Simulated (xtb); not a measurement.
**GFN0-xTB run of C2H7BO (SMILES BOCC)**

We compute a geometry optimisation of C2H7BO. 

The calculation is run with xtb 6.7.1.

3 further runs of the same task are left out: 3 set aside as unsound or not needed.

## (1) The structure to begin with

C2H7BO has 11 atoms, charge 0, and is taken as a singlet. SMILES: `BOCC`. All atoms were displaced at random from a relaxed shape. The run starts from this shape.

Bond lengths: B1–O2 1.022 Å, O2–C3 1.485 Å, C3–C4 1.634 Å, B1–H5 1.267 Å, B1–H6 1.367 Å, C3–H7 1.118 Å, C3–H8 1.045 Å, C4–H9 1.207 Å, C4–H10 0.859 Å, C4–H11 1.138 Å. Some angles: B1–O2–C3 121.4°, O2–C3–C4 106.7°, O2–B1–H5 133.3°, O2–B1–H6 124.5°, O2–C3–H7 108.0°, O2–C3–H8 108.9°, C4–C3–H7 107.9°, C4–C3–H8 114.1°, C3–C4–H9 106.0°, C3–C4–H10 121.8°.

## (2) A geometry optimisation at GFN0-xTB

xtb.inp

```
$opt
   microcycle=50
   exact rf
$end
```

geo.gen

```
11 C
 B O C H
   1  1     -0.22626000      1.55973700      0.50007000
   2  2      0.32352700      0.75751600      0.81294200
   3  3     -0.11518500     -0.63451700      0.53984300
   4  3      0.64144100     -1.10439700     -0.82991200
   5  4     -1.47028800      1.79174000      0.44257100
   6  4      0.00028900      2.85206400      0.88471100
   7  4      0.25106400     -1.28262300      1.37397700
   8  4     -1.15864800     -0.65598500      0.48054800
   9  4      0.03735900     -0.58658500     -1.73695900
  10  4      1.48766900     -1.00001500     -0.93814400
  11  4      0.12167000     -2.06222200     -1.15630000
```

Started as:

```console
$ xtb geo.gen --uhf 0 -I xtb.inp --dipole -o loose --gfn0 | tee geo.out
```

What it wrote:

```text
* xtb version 6.7.1
[...]
[WARNING] Please study the warnings concerning your input carefully
-1- prog_main_parseArguments: The use of '--gfn0' is discouraged, please use '--gfn 0' next time
########################################################################
[...]
          :  # basis functions                  30          :
[...]
          :  # electrons                        24          :
[...]
 Zeroth order Hamiltonian       ...        0 min,  0.000 sec ( 11.217%)
[...]
   *** GEOMETRY OPTIMIZATION CONVERGED AFTER 8 ITERATIONS ***
[...]
         ::                     SUMMARY                     ::
         :::::::::::::::::::::::::::::::::::::::::::::::::::::
         :: total energy             -12.749947992222 Eh    ::
         :: gradient norm              0.003393499686 Eh/a0 ::
         :: HOMO-LUMO gap              5.897574254142 eV    ::
         ::.................................................::
         :: H0 energy                -12.863519549460 Eh    ::
         :: repulsion energy           0.160347039101 Eh    ::
         :: electrostat energy        -0.025280788172 Eh    ::
         :: -> Gsolv                   0.000000000000 Eh    ::
         ::    -> Gsasa                0.000000000000 Eh    ::
         ::    -> Gshift               0.000000000000 Eh    ::
         :: dispersion energy         -0.002092234859 Eh    ::
         :: short-range corr.         -0.019402458832 Eh    ::
         :: add. restraining           0.000000000000 Eh    ::
         :: total charge              -0.000000000000 e     ::
         :::::::::::::::::::::::::::::::::::::::::::::::::::::
[...]
        12        2.0000           -0.4332801             -11.7902 (HOMO)
        13                         -0.2165482              -5.8926 (LUMO)
[...]
     #   Z          covCN         q      C6AA      α(0)
     1   5 B        2.675    -0.034    37.844    10.069
     2   8 O        1.639    -0.344    19.659     5.997
     3   6 C        3.700     0.146    20.555     6.559
     4   6 C        3.750    -0.416    33.215     8.318
     5   1 H        0.929     0.065     2.137     2.286
     6   1 H        0.931     0.087     1.905     2.158
     7   1 H        0.924     0.050     2.317     2.381
     8   1 H        0.924     0.036     2.505     2.475
     9   1 H        0.925     0.142     1.444     1.879
    10   1 H        0.924     0.150     1.390     1.844
    11   1 H        0.925     0.117     1.634     1.999
[...]
          | TOTAL ENERGY              -12.749947992222 Eh   |
          | GRADIENT NORM               0.003393499686 Eh/α |
          | HOMO-LUMO GAP               5.897574254142 eV   |
           -------------------------------------------------
[...]
```

Standard error:

```text
normal termination of xtb
```

It took 0.046 s on 1 thread of Intel Xeon Platinum 8375C at 2.90GHz (Ice Lake), shared host.

Steps, from the record of the run:

| step | energy from the first frame kept (eV) |
| --- | --- |
| 0 | 0.0000 |
| 1 | -4.7129 |
| 2 | -5.3806 |
| 3 | -5.5397 |
| 4 | -5.5775 |
| 5 | -5.5902 |
| 6 | -5.5917 |
| 7 | -5.5923 |

After the run. Bond lengths: B1–O2 1.315 Å, O2–C3 1.414 Å, C3–C4 1.517 Å, B1–H5 1.195 Å, B1–H6 1.191 Å, C3–H7 1.093 Å, C3–H8 1.095 Å, C4–H9 1.088 Å, C4–H10 1.091 Å, C4–H11 1.088 Å. Some angles: B1–O2–C3 122.0°, O2–C3–C4 109.2°, O2–B1–H5 125.4°, O2–B1–H6 116.4°, O2–C3–H7 107.4°, O2–C3–H8 112.3°, C4–C3–H7 109.6°, C4–C3–H8 109.5°, C3–C4–H9 110.2°, C3–C4–H10 109.8°.

## (3) Summary of results

At GFN0-xTB:

```
                      quantity         value
       total energy at the end  -12.74995 Eh
                 dipole moment        1.78 D
                   HOMO energy     -11.79 eV
                   LUMO energy      -5.89 eV
                 HOMO–LUMO gap       5.90 eV
             dispersion energy  -5.49 kJ/mol
mean polarisability (D4 model)    46.0 bohr³
```

**Reading.** At the final geometry: Bond lengths: B1–O2 1.315 Å, O2–C3 1.414 Å, C3–C4 1.517 Å, B1–H5 1.195 Å, B1–H6 1.191 Å, C3–H7 1.093 Å, C3–H8 1.095 Å, C4–H9 1.088 Å, C4–H10 1.091 Å, C4–H11 1.088 Å. Some angles: B1–O2–C3 122.0°, O2–C3–C4 109.2°, O2–B1–H5 125.4°, O2–B1–H6 116.4°, O2–C3–H7 107.4°, O2–C3–H8 112.3°, C4–C3–H7 109.6°, C4–C3–H8 109.5°, C3–C4–H9 110.2°, C3–C4–H10 109.8°. The optimisation took 8 steps and changed the energy by -5.592 eV.
